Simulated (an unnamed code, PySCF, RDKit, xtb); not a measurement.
# MgSiCF+: from the formula to a structure, part 2 of 2

Only the formula MgSiCF+ is given (charge +1). Aim: find the structure of lowest free energy at 298.15 K, then its properties.

xtb, the unnamed code and PySCF; isolated molecules. Earlier steps stand in the parts before.

## (13) Density, orbitals and dipole (PBE0/def2-TZVPD)

Contents of input.yaml:

```yaml
crystal:
  periodic: [false, false, false]
  atoms:
    - symbol: C
      position_ang: [-1.204204, 1.150486, -1.484765]
    - symbol: F
      position_ang: [-3.005155, -1.217366, -2.559182]
    - symbol: Mg
      position_ang: [-0.282470, 0.676132, 0.209763]
    - symbol: Si
      position_ang: [-2.040447, -0.287249, -1.754044]
basis:
  gaussian:
    orbitals: def2-TZVPD
total_charge: 1
hamiltonian:
  xc: pbe0
output: {forces: true, orbitals: {seedname: orbitals}}
```

Started as:

```bash
$ dft run input.yaml --threads 2 --pin off --max-ram 4350MiB --events-out events.jsonl --progress --plain --runs-dir runs
```

The log of the run, cut to the lines that bear on the results:

```text
Warning: RAYON_NUM_THREADS=2 ignored (pool sized by the plan → 2); use --threads N
Functional definition: PBE0
  name "PBE0"
[...]
975 factors; their error is unknown
[...]
mean field -17057.66934737 eV, -626.8577864124 hartree, gradient 7.3e-5 eV, S^2 0.000000; 0 other end points of the search recorded, 0 dependent functions left out
[...]
reference -17057.66939906 eV, -626.8577883120 hartree; 20, 20 occupied and 135, 135 virtual orbitals, 975 factors
Total energy: -17057.66939906 eV, -626.8577883120 hartree
Atom 0 at    -1.204204     1.150486    -1.484765 Å, force    -0.021509    -0.040069    -0.004828 eV/Å
Atom 1 at    -3.005155    -1.217366    -2.559182 Å, force     0.088347     0.096802     0.065845 eV/Å
Atom 2 at    -0.282470     0.676132     0.209763 Å, force    -0.019146    -0.002647    -0.026713 eV/Å
Atom 3 at    -2.040447    -0.287249    -1.754044 Å, force    -0.047692    -0.054086    -0.034303 eV/Å
Dipole moment:     1.174135     0.194113     1.616607 e Å
```

It took 2.8 s on 2 threads of Arm Neoverse V1, shared host.

## (14) Frequencies after a tight-binding relaxation (GFN2-xTB)

Contents of start.xyz:

```xyz
4
c395ar
C     -1.204204     1.150486    -1.484765
F     -3.005155    -1.217366    -2.559182
Mg    -0.282470     0.676132     0.209763
Si    -2.040447    -0.287249    -1.754044
```

Started as:

```bash
$ xtb start.xyz --gfn 2 --ohess tight --chrg 1
```

The log of the run, cut to the lines that bear on the results:

```text
* xtb version 6.7.1
[...]
          :  # basis functions                  28          :
[...]
          :  # electrons                        16          :
[...]
          :  Hamiltonian                  GFN2-xTB          :
[...]
          :  net charge                          1          :
          :  unpaired electrons                  0          :
[...]
   *** convergence criteria satisfied after 23 iterations ***
[...]
   *** GEOMETRY OPTIMIZATION CONVERGED AFTER 12 ITERATIONS ***
[...]
   *** convergence criteria satisfied after 3 iterations ***
[...]
         ::                     SUMMARY                     ::
         :::::::::::::::::::::::::::::::::::::::::::::::::::::
         :: total energy              -8.617960443330 Eh    ::
         :: gradient norm              0.000131708331 Eh/a0 ::
         :: HOMO-LUMO gap              1.338348407487 eV    ::
         ::.................................................::
         :: SCC energy                -8.675204161928 Eh    ::
         :: -> isotropic ES            0.142716701088 Eh    ::
         :: -> anisotropic ES         -0.004964969211 Eh    ::
         :: -> anisotropic XC         -0.026413481716 Eh    ::
         :: -> dispersion             -0.002444024739 Eh    ::
         :: repulsion energy           0.057243718597 Eh    ::
         :: add. restraining           0.000000000000 Eh    ::
         :: total charge               1.000000000000 e     ::
         :::::::::::::::::::::::::::::::::::::::::::::::::::::
[...]
         8        2.0000           -0.5762772             -15.6813 (HOMO)
         9                         -0.5270945             -14.3430 (LUMO)
[...]
     #   Z          covCN         q      C6AA      α(0)
     1   6          1.690    -0.125    35.003     9.585
     2   9          0.705    -0.019     9.532     3.645
     3  12          1.147     0.560   257.718    47.120
     4  14          1.935     0.584   175.705    28.175
[...]
molecular dipole:
                 x           y           z       tot (Debye)
 q only:       -2.133       0.304      -1.324
   full:       -1.974      -0.340      -0.650       5.353
molecular quadrupole (traceless):
[...]
          | TOTAL ENERGY               -8.617960442807 Eh   |
          | TOTAL ENTHALPY             -8.604965119908 Eh   |
          | TOTAL FREE ENERGY          -8.639427051730 Eh   |
          | GRADIENT NORM               0.000131785731 Eh/α |
[...]
```

## (15) Electronic excitations (TD-CAM-B3LYP/def2-SVPD)

An in-house driver calls PySCF's response routines at TD-CAM-B3LYP/def2-SVPD; it has no typed input.

The log of the run:

```text
coarse grid: 5424 points
cycle   1  E = -626.6750342736  dE =  7.070e-01  |g| = 5.616e-01  |ddm| = 2.648e+00
cycle   2  E = -626.5663999277  dE =  1.086e-01  |g| = 8.536e-01  |ddm| = 1.530e+00
cycle   3  E = -626.7558699114  dE = -1.895e-01  |g| = 1.546e-01  |ddm| = 9.892e-01
cycle   4  E = -626.7625654813  dE = -6.696e-03  |g| = 5.059e-02  |ddm| = 1.714e-01
cycle   5  E = -626.7632553461  dE = -6.899e-04  |g| = 9.334e-03  |ddm| = 7.112e-02
cycle   6  E = -626.7633256549  dE = -7.031e-05  |g| = 3.501e-03  |ddm| = 2.531e-02
cycle   7  E = -626.7633378503  dE = -1.220e-05  |g| = 1.055e-03  |ddm| = 1.225e-02
cycle   8  E = -626.7633393807  dE = -1.530e-06  |g| = 3.237e-04  |ddm| = 5.546e-03
final grid: 46272 points
cycle   9  E = -626.8368125036  dE = -5.065e-06  |g| = 2.412e-03  |ddm| = 1.323e-02
cycle  10  E = -626.8368089356  dE =  3.568e-06  |g| = 4.376e-03  |ddm| = 5.668e-03
cycle  11  E = -626.8368138108  dE = -4.875e-06  |g| = 5.012e-04  |ddm| = 4.130e-03
cycle  12  E = -626.8368138826  dE = -7.181e-08  |g| = 1.020e-04  |ddm| = 5.874e-04
cycle  13  E = -626.8368138875  dE = -4.882e-09  |g| = 2.879e-05  |ddm| = 1.973e-04
cycle  14  E = -626.8368138883  dE = -7.578e-10  |g| = 1.132e-05  |ddm| = 8.960e-05
converged SCF energy = -626.8368138883

Static polarisability (au): isotropic 63.622, principal 48.870 57.641 84.356

Singlet excitations
state   eV       nm        f      main configurations
  1   1.7494    708.7   0.01182   H->L 0.50, H->L+1 0.48
  2   2.3665    523.9   0.00001   H->L+1 0.50, H->L 0.49
  3   3.4170    362.8   0.07751   H-1->L 0.51, H-1->L+1 0.37
  4   3.7706    328.8   0.02317   H-1->L+1 0.37, H-1->L 0.35, H-2->L 0.14
  5   4.3942    282.2   0.12207   H-2->L 0.48, H-2->L+1 0.20, H-1->L+1 0.11
  6   4.9239    251.8   0.04698   H-2->L+1 0.39, H-2->L 0.29, H->L+4 0.28
  7   4.9351    251.2   0.00608   H->L+2 0.90
  8   5.7815    214.4   0.22461   H->L+3 0.81

Triplet excitations (Tamm-Dancoff, eV): 1.1565 2.0382 2.1233
```

The roots found:

```tsv
excited state	energy (eV)	strength
1	1.749	0.0118
2	2.366	0.0000
3	3.417	0.0775
4	3.771	0.0232
5	4.394	0.1221
6	4.924	0.0470
7	4.935	0.0061
8	5.782	0.2246
```

## (16) NMR shieldings (GIAO PBE0/pcSseg-1)

An in-house driver calls PySCF's response routines at GIAO PBE0/pcSseg-1; it has no typed input.

The log of the run:

```text
coarse grid: 5424 points
cycle   1  E = -626.5748728167  dE =  7.653e-01  |g| = 6.993e-01  |ddm| = 2.412e+00
cycle   2  E = -625.9602707859  dE =  6.146e-01  |g| = 1.423e+00  |ddm| = 2.250e+00
cycle   3  E = -626.6561628353  dE = -6.959e-01  |g| = 4.294e-01  |ddm| = 1.924e+00
cycle   4  E = -626.7068637181  dE = -5.070e-02  |g| = 5.157e-02  |ddm| = 3.187e-01
cycle   5  E = -626.7076941453  dE = -8.304e-04  |g| = 1.608e-02  |ddm| = 7.471e-02
cycle   6  E = -626.7077585564  dE = -6.441e-05  |g| = 6.351e-03  |ddm| = 2.805e-02
cycle   7  E = -626.7077713857  dE = -1.283e-05  |g| = 2.247e-03  |ddm| = 1.023e-02
cycle   8  E = -626.7077731928  dE = -1.807e-06  |g| = 6.735e-04  |ddm| = 3.462e-03
final grid: 46272 points
cycle   9  E = -626.7387848202  dE = -1.058e-05  |g| = 3.689e-03  |ddm| = 1.039e-02
cycle  10  E = -626.7387597840  dE =  2.504e-05  |g| = 9.442e-03  |ddm| = 1.177e-02
cycle  11  E = -626.7387876644  dE = -2.788e-05  |g| = 1.320e-03  |ddm| = 1.009e-02
cycle  12  E = -626.7387881380  dE = -4.735e-07  |g| = 1.293e-04  |ddm| = 1.389e-03
cycle  13  E = -626.7387881441  dE = -6.108e-09  |g| = 4.245e-05  |ddm| = 3.180e-04
cycle  14  E = -626.7387881449  dE = -8.102e-10  |g| = 5.872e-06  |ddm| = 7.787e-05
converged SCF energy = -626.7387881449

GIAO shielding tensors (ppm)
atom      isotropic    diamagn.    paramagn.     s11        s22        s33       span
  0 C       78.111     264.271    -186.160    -50.487     76.539    208.280    258.767
  1 F      253.139     467.771    -214.633     95.984    154.038    509.394    413.410
  2 Mg     625.178     708.109     -82.931    558.354    616.325    700.856    142.502
  3 Si     433.521     880.519    -446.998    172.630    199.552    928.381    755.751
```

Isotropic shieldings, averaged over atoms that the bond graph makes equivalent (absolute, not shifts):

```tsv
atoms	shielding (ppm)
C1	78.1
F2	253.1
Mg3	625.2
Si4	433.5
```

## (17) One electron fewer at the same geometry (PBE0/def2-TZVPD)

Contents of input.yaml:

```yaml
crystal:
  periodic: [false, false, false]
  atoms:
    - {symbol: C, position_ang: [-1.204204, 1.150486, -1.484765]}
    - {symbol: F, position_ang: [-3.005155, -1.217366, -2.559182]}
    - {symbol: Mg, position_ang: [-0.282470, 0.676132, 0.209763]}
    - {symbol: Si, position_ang: [-2.040447, -0.287249, -1.754044]}
basis:
  gaussian: {orbitals: def2-TZVPD}
total_charge: 2
magnetization: {spin_polarized: true, initial_magnetization: 1}
hamiltonian: {xc: {name: PBE0}}
```

Started as:

```bash
$ dft run input.yaml --threads 2 --pin off --max-ram 4350MiB --events-out events.jsonl --progress --plain --runs-dir runs
```

The log of the run:

```text
Warning: RAYON_NUM_THREADS=2 ignored (pool sized by the plan → 2); use --threads N
[... 2 set-up lines as earlier in the session ...]
  parameter a = 0.25
  parameter kappa = 0.804
  parameter beta = 0.06672455060314922
  exchange = (1 - a)*pbe_x(kappa = kappa, mu = beta*pi^2/3) + a*exact_x
  correlation = pbe_c(beta = beta)
975 factors; their error is unknown
mean field evaluation 1: about -17019.4883 eV, gradient 8.7e1 eV
mean field evaluation 2: about -16859.1780 eV, gradient 1.9e2 eV
mean field evaluation 4: about -17032.0015 eV, gradient 4.6e1 eV
mean field evaluation 8: about -17043.8955 eV, gradient 1.0e-1 eV
mean field evaluation 16: about -17043.9571 eV, gradient 1.2e-2 eV
mean field evaluation 32: about -17042.7867 eV, gradient 5.2e0 eV
mean field -17043.95712564 eV, -626.3538715582 hartree, gradient 2.6e-5 eV, S^2 0.770844; 3 other end points of the search recorded, 0 dependent functions left out
reference -17043.95716638 eV, -626.3538730554 hartree; 20, 19 occupied and 135, 136 virtual orbitals, 975 factors
Total energy: -17043.95716638 eV, -626.3538730554 hartree
```

Wall time 11 s (2 threads of Arm Neoverse V1, shared host); peak memory 0.53 GiB.

Difference from the parent: 13.71 eV.

## (18) One electron more at the same geometry (PBE0/def2-TZVPD)

Edit input.yaml of step 17 so:

```diff
@@ -9,4 +9,4 @@
   gaussian: {orbitals: def2-TZVPD}
-total_charge: 2
 magnetization: {spin_polarized: true, initial_magnetization: 1}
-hamiltonian: {xc: {name: PBE0}}
+hamiltonian: {xc: pbe0}
+scf: {lower_state_search: off}
```

Started as:

```bash
$ dft run input.yaml --threads 2 --pin off --max-ram 4350MiB --events-out events.jsonl --progress --plain --runs-dir runs
```

The log of the run, cut to the lines that bear on the results:

```text
Warning: RAYON_NUM_THREADS=2 ignored (pool sized by the plan → 2); use --threads N
[... 2 set-up lines as earlier in the session ...]
[...]
975 factors; their error is unknown
[...]
mean field -17064.46653725 eV, -627.1075785329 hartree, gradient 8.4e-6 eV, S^2 0.840560; 0 other end points of the search recorded, 0 dependent functions left out
reference -17064.46657553 eV, -627.1075799400 hartree; 21, 20 occupied and 134, 135 virtual orbitals, 975 factors
Total energy: -17064.46657553 eV, -627.1075799400 hartree
Checks for a lower state left out: stability, starts, cluster_reference, orbital_swaps, neighbouring_geometries, increment
```

Wall time 3.3 s (2 threads of Arm Neoverse V1, shared host).

Parent less the species with the added electron: 6.80 eV.

## (19) The triplet at the same geometry (PBE0/def2-TZVPD)

Contents of input.yaml:

```yaml
basis:
  gaussian: {orbitals: def2-TZVPD}
crystal:
  periodic: [false, false, false]
  atoms:
    - {symbol: C, position_ang: [-1.204204, 1.150486, -1.484765]}
    - {symbol: F, position_ang: [-3.005155, -1.217366, -2.559182]}
    - {symbol: Mg, position_ang: [-0.282470, 0.676132, 0.209763]}
    - {symbol: Si, position_ang: [-2.040447, -0.287249, -1.754044]}
total_charge: 1
magnetization: {spin_polarized: true, initial_magnetization: 2}
hamiltonian: {xc: {name: PBE0}}
```

Started as:

```bash
$ dft run input.yaml --threads 2 --pin off --max-ram 4350MiB --events-out events.jsonl --progress --plain --runs-dir runs
```

The log of the run, cut to the lines that bear on the results:

```text
Warning: RAYON_NUM_THREADS=2 ignored (pool sized by the plan → 2); use --threads N
[... 7 set-up lines as earlier in the session ...]
975 factors; their error is unknown
mean field evaluation 1: about -17039.2459 eV, gradient 6.7e1 eV
mean field evaluation 2: about -16963.2638 eV, gradient 1.4e2 eV
mean field evaluation 4: about -17054.4777 eV, gradient 1.9e1 eV
mean field evaluation 8: about -17056.4044 eV, gradient 3.2e-1 eV
mean field evaluation 16: about -17056.4692 eV, gradient 3.1e-3 eV
mean field evaluation 32: about -17056.4567 eV, gradient 1.0e0 eV
mean field -17056.46921234 eV, -626.8136822634 hartree, gradient 1.8e-5 eV, S^2 2.011645; 3 other end points of the search recorded, 0 dependent functions left out
reference -17056.46926136 eV, -626.8136840650 hartree; 21, 19 occupied and 134, 136 virtual orbitals, 975 factors
Total energy: -17056.46926136 eV, -626.8136840650 hartree
```

Run time: 7.2 s. Hardware: 2 threads of Arm Neoverse V1, shared host.

It lies 1.20 eV above the singlet.

## (20) Stability of the closed-shell solution (PBE0/def2-SVP)

Contents of calc.py:

```python
from pyscf import gto, dft

mol = gto.M(
    atom=[
    ('C', (-1.204204, 1.150486, -1.484765)),
    ('F', (-3.005155, -1.217366, -2.559182)),
    ('Mg', (-0.282470, 0.676132, 0.209763)),
    ('Si', (-2.040447, -0.287249, -1.754044)),
],
    verbose=3,
    max_memory=3100,
    charge=1,
    basis='def2-svp',
)

mf = dft.RKS(mol, xc='pbe0')
mf = mf.density_fit(auxbasis='def2-universal-jkfit')
mf.max_cycle = 100
mf.grids.level = 3
mf.kernel()
if not mf.converged:
    mf = mf.newton().run(mf.mo_coeff, mf.mo_occ)

energy = mf.e_tot
print(f'total energy: {energy:.8f} hartree')
mo_i, mo_e, stable_i, stable_e = mf.stability(internal=True, external=True, return_status=True)
print('stable: internal', stable_i, 'external', stable_e)
```

Started as:

```bash
$ OMP_NUM_THREADS=2 python calc.py
```

The log of the run:

```text
converged SCF energy = -626.504376560297
total energy: -626.50437656 hartree
<class 'pyscf.df.df_jk.DFRKS'> wavefunction is stable in the internal stability analysis
<class 'pyscf.df.df_jk.DFRKS'> wavefunction is stable in the real -> complex stability analysis
<class 'pyscf.df.df_jk.DFRKS'> wavefunction is stable in the RHF/RKS -> UHF/UKS stability analysis
stable: internal True external True
```

## (21) Summary of results

The summary covers parts 1 to 2.

| quantity | value |
| --- | --- |
| lowest structure found | F[Si]1=[C+][Mg]1, singlet, Cs |
| next finalist | F[C]1=[Si+][Mg]1, singlet, 10.0 kcal/mol higher in G |
| share at equilibrium, among the finalists | 100.0 % |
| funnel | 11 starts, 5 minima at GFN2-xTB, 7 screening runs, 1 rescued, 3 relaxed, 2 ranked |
| harmonic wavenumbers, lowest and highest (r2SCAN-D4/def2-TZVP) | 116 and 1161 cm⁻¹ |
| rotational constants, same geometry | 0.9937, 0.07693, 0.0714 cm⁻¹ |
| HOMO energy (PBE0/def2-TZVPD) | -11.76 eV |
| LUMO energy (PBE0/def2-TZVPD) | -8.36 eV |
| HOMO–LUMO gap (PBE0/def2-TZVPD) | 3.40 eV |
| lowest excitation (TD-CAM-B3LYP/def2-SVPD) | 1.75 eV (f = 0.012) |
| strongest of the states computed, same level | 5.78 eV (f = 0.225) |
| lowest triplet excitation, same level, Tamm-Dancoff | 1.16 eV |
| vertical ionisation energy | 13.71 eV |
| vertical recombination energy (electron added) | 6.80 eV |
| vertical triplet less singlet | +1.20 eV |

What this shows: `F[Si]1=[C+][Mg]1` comes out lowest. The margin of 10.0 kcal/mol over the next finalist is beyond the usual error of the last level; it says nothing of structures that weren't ranked. r2SCAN-D4/def2-SVP, r2SCAN-D4/def2-TZVP, HF/def2-TZVPP and MP2/def2-TZVPP already put its bonding pattern lowest among the structures in one piece. A large T1 diagnostic among the finalists warns that one reference determinant may not suffice. It concerns: the winner. Lowest found is not proven lowest: the search is finite, and each finalist counts with one conformer. Bonds to the alkali or alkaline-earth atom are largely ionic, and its place along soft bends is ill-defined.
